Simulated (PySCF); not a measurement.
# BSiN2H5 (SMILES N[SiH]1BN1): levels of theory compared

Wanted: a comparison of 5 runs (HF/STO-3G, HF/def2-SVP, PBE0/6-31G**, BLYP/pcseg-2, PBE/pcseg-2) of BSiN2H5. Input form: a Python script.

Program for the calculation: PySCF 2.14.0.

**1. The structure to begin with**

BSiN2H5: 9 atoms, total charge 0, spin state singlet. As SMILES, `N[SiH]1BN1`. The shape is that of a PBE0-D4/def2-TZVP optimisation. This is one conformer, not always the lowest.

Bond lengths: N1–Si2 1.702 Å, Si2–B3 1.914 Å, Si2–N4 1.755 Å, B3–N4 1.389 Å, N1–H5 1.006 Å, N1–H6 1.005 Å, Si2–H7 1.482 Å, B3–H8 1.190 Å, N4–H9 1.011 Å. Some angles: N1–Si2–B3 127.2°, N1–Si2–N4 121.8°, B3–Si2–N4 44.2°, Si2–B3–N4 61.8°, Si2–N4–B3 74.0°, N1–Si2–H7 105.5°, B3–Si2–H7 127.1°, N4–Si2–H7 113.4°, Si2–N1–H5 122.6°, Si2–N1–H6 123.2°.

**2. Energy and forces at HF/STO-3G (run 1)**

calc.py

```python
import pyscf.grad
from pyscf import gto, scf

mol = gto.M(
    atom=[
    ('N', (-0.637800, 1.588100, 0.218200)),
    ('Si', (0.258900, 0.175500, 0.530500)),
    ('B', (-0.233900, -1.625800, 0.110200)),
    ('N', (0.650500, -0.971600, -0.738400)),
    ('H', (-0.221300, 2.503300, 0.212900)),
    ('H', (-1.561800, 1.577300, -0.177300)),
    ('H', (1.441200, 0.620900, 1.305200)),
    ('H', (-0.741300, -2.702400, 0.114400)),
    ('H', (1.134000, -1.211600, -1.592900)),
],
    verbose=3,
    basis='sto-3g',
    max_memory=1860,
)

myscf = scf.RHF(mol)
myscf.conv_tol = 1e-10
myscf.kernel()
if not myscf.converged:
    myscf = myscf.newton().run(myscf.mo_coeff, myscf.mo_occ)

energy = myscf.e_tot
print(f'total energy: {energy:.8f} hartree')
grad = myscf.Gradients().kernel()
myscf.analyze()
```

Launch:

```console
$ OMP_NUM_THREADS=1 python calc.py
```

The program printed:

```text
converged SCF energy = -420.357148457358
[... 13 lines left out ...]
MO #4   energy= -7.3419987276962   occ= 2
[... 4 lines left out ...]
MO #9   energy= -1.06975994304574  occ= 2
[... 4 lines left out ...]
MO #14  energy= -0.524161484913732 occ= 2
[... 4 lines left out ...]
MO #19  energy= -0.253053629026311 occ= 2
[... 4 lines left out ...]
MO #24  energy= 0.597738036454318  occ= 0
[... 4 lines left out ...]
MO #29  energy= 1.0382489000157    occ= 0
[... 10 lines left out ...]
Dipole moment(X, Y, Z, Debye):  0.23256,  1.09362, -0.51148
```

It took 2.1 s on 1 thread of Intel Xeon at 2.70GHz, shared host; peak memory 0.12 GiB.

**3. Energy and forces at HF/def2-SVP (run 2)**

input.xyz

```xyz
9

N     -0.637800     1.588100     0.218200
Si     0.258900     0.175500     0.530500
B     -0.233900    -1.625800     0.110200
N      0.650500    -0.971600    -0.738400
H     -0.221300     2.503300     0.212900
H     -1.561800     1.577300    -0.177300
H      1.441200     0.620900     1.305200
H     -0.741300    -2.702400     0.114400
H      1.134000    -1.211600    -1.592900
```

run.py

```python
# N[SiH]1BN1
from pyscf import gto

system = gto.M(
    atom='input.xyz',
    spin=0,
    basis='def2-svp',
    max_memory=1860,
    verbose=4,
)

myscf = system.RHF()
myscf.conv_tol = 1e-10
myscf.kernel()
if not myscf.converged:
    myscf = myscf.newton().run(myscf.mo_coeff, myscf.mo_occ)

e_tot = myscf.e_tot
print('E = %.10f Eh' % e_tot)
grad = myscf.nuc_grad_method().kernel()
dip = myscf.dip_moment()
pop, q = myscf.mulliken_pop()
```

Launch:

```console
$ OMP_NUM_THREADS=1 python run.py
```

The program printed:

```text
PySCF version 2.14.0

[... 65 lines left out ...]
converged SCF energy = -425.257218260864
[... 12 lines left out ...]
Dipole moment(X, Y, Z, Debye):  0.07804,  1.38249, -1.35251
[... 95 lines left out ...]
charge of    8H =      0.12881
```

It took 11 s on 1 thread of Intel Xeon at 2.70GHz, shared host; peak memory 0.17 GiB.

**4. Energy and gradient at PBE0/6-31G(d,p) (spherical functions) (run 3)**

run.py

```python
# N[SiH]1BN1
import pyscf.grad
from pyscf import gto, dft

molecule = gto.Mole()
molecule.atom = [
    ('N', (-0.637800, 1.588100, 0.218200)),
    ('Si', (0.258900, 0.175500, 0.530500)),
    ('B', (-0.233900, -1.625800, 0.110200)),
    ('N', (0.650500, -0.971600, -0.738400)),
    ('H', (-0.221300, 2.503300, 0.212900)),
    ('H', (-1.561800, 1.577300, -0.177300)),
    ('H', (1.441200, 0.620900, 1.305200)),
    ('H', (-0.741300, -2.702400, 0.114400)),
    ('H', (1.134000, -1.211600, -1.592900)),
]
molecule.verbose = 3
molecule.basis = '6-31g**'
molecule.spin = 0
molecule.max_memory = 1860
molecule.build()

mf = dft.RKS(molecule)
mf.xc = 'pbe0'
mf.grids.level = 5
mf.conv_tol = 1e-10
mf.kernel()
if not mf.converged:
    mf = mf.newton().run(mf.mo_coeff, mf.mo_occ)

e_final = mf.e_tot
print('Final energy', e_final)
grad = mf.Gradients().kernel()
dip = mf.dip_moment()
pop, q = mf.mulliken_pop()
```

Launch:

```console
$ OMP_NUM_THREADS=1 python run.py
```

The program printed:

```text
converged SCF energy = -426.579693431299
Final energy -426.57969343129923
[... 8 lines left out ...]
Dipole moment(X, Y, Z, Debye):  0.11625,  1.44891, -1.59542
[... 95 lines left out ...]
charge of    8H =      0.25853
```

Wall time 31 s (1 thread of Intel Xeon at 2.70GHz, shared host); peak memory 0.86 GiB.

Run 4 isn't shown in full; the table further down has it.

**5. Energy and gradient at PBE/pcseg-2 (run 5)**

job.py

```python
from pyscf import gto, dft

mol = gto.M(
    atom='''
N       -0.637800       1.588100       0.218200
Si       0.258900       0.175500       0.530500
B       -0.233900      -1.625800       0.110200
N        0.650500      -0.971600      -0.738400
H       -0.221300       2.503300       0.212900
H       -1.561800       1.577300      -0.177300
H        1.441200       0.620900       1.305200
H       -0.741300      -2.702400       0.114400
H        1.134000      -1.211600      -1.592900
''',
    basis='pcseg-2',
    verbose=4,
    spin=0,
    max_memory=1860,
)

mf = dft.RKS(mol)
mf.xc = 'pbe'
mf.grids.level = 5
mf.conv_tol = 1e-10
mf.kernel()
if not mf.converged:
    mf = mf.newton().run(mf.mo_coeff, mf.mo_occ)

etot = mf.e_tot
print(f'total energy: {etot:.8f} hartree')
grad = mf.nuc_grad_method().kernel()
mf.analyze()
```

Launch:

```console
$ OMP_NUM_THREADS=1 python job.py
```

The program printed:

```text
PySCF version 2.14.0

[... 130 lines left out ...]
MO #24  energy= 0.0404962878405146 occ= 0
[... 33 lines left out ...]
MO #58  energy= 0.767591509110714  occ= 0
[... 33 lines left out ...]
MO #92  energy= 1.7795431303557    occ= 0
[... 33 lines left out ...]
MO #126 energy= 3.42077597115617   occ= 0
[... 33 lines left out ...]
MO #160 energy= 4.55086177816563   occ= 0
[... 33 lines left out ...]
MO #194 energy= 15.868173533201    occ= 0
[... 206 lines left out ...]
Dipole moment(X, Y, Z, Debye):  0.15661,  1.38483, -1.49715
```

Wall time 2.7 min (1 thread of Intel Xeon at 2.70GHz, shared host); peak memory 3 GiB.

**6. Overview of the runs**

```tsv
run	level	integration grid	energy (Eh)	dipole moment (D)	HOMO energy (eV)	LUMO energy (eV)	wall time
1	HF/STO-3G	–	-420.357148	1.23	-6.89	9.33	2.1 s
2	HF/def2-SVP	–	-425.257218	1.94	-9.25	3.73	11 s
3	PBE0/6-31G** (spherical functions)	5	-426.579693	2.16	-6.38	0.34	31 s
4	BLYP/pcseg-2	5	-426.912403	1.98	-5.34	-1.07	2.7 min
5	PBE/pcseg-2	5	-426.635937	2.05	-5.46	-1.22	2.7 min
```

**7. Outcome**

| quantity | value |
| --- | --- |
| run 5: total energy | -426.63594 Eh |
| run 5: dipole moment | 2.05 D |
| run 5: HOMO energy | -5.46 eV |
| run 5: LUMO energy | -1.22 eV |
| run 5: HOMO–LUMO gap | 4.24 eV |
| run 5: largest force on an atom | 0.419 eV/Å |

**Reading.** The dipole moment (its size) runs from 1.23 D (HF/STO-3G) to 2.16 D (PBE0/6-31G**). The two ends differ in method and basis. The HOMO–LUMO gap runs from 4.24 eV (PBE/pcseg-2) to 16.22 eV (HF/STO-3G). Totals of different functionals can't be ranked against each other. In run 1 the basis is minimal, so the values are rough. All runs together took 6.1 min, the longest 2.7 min.
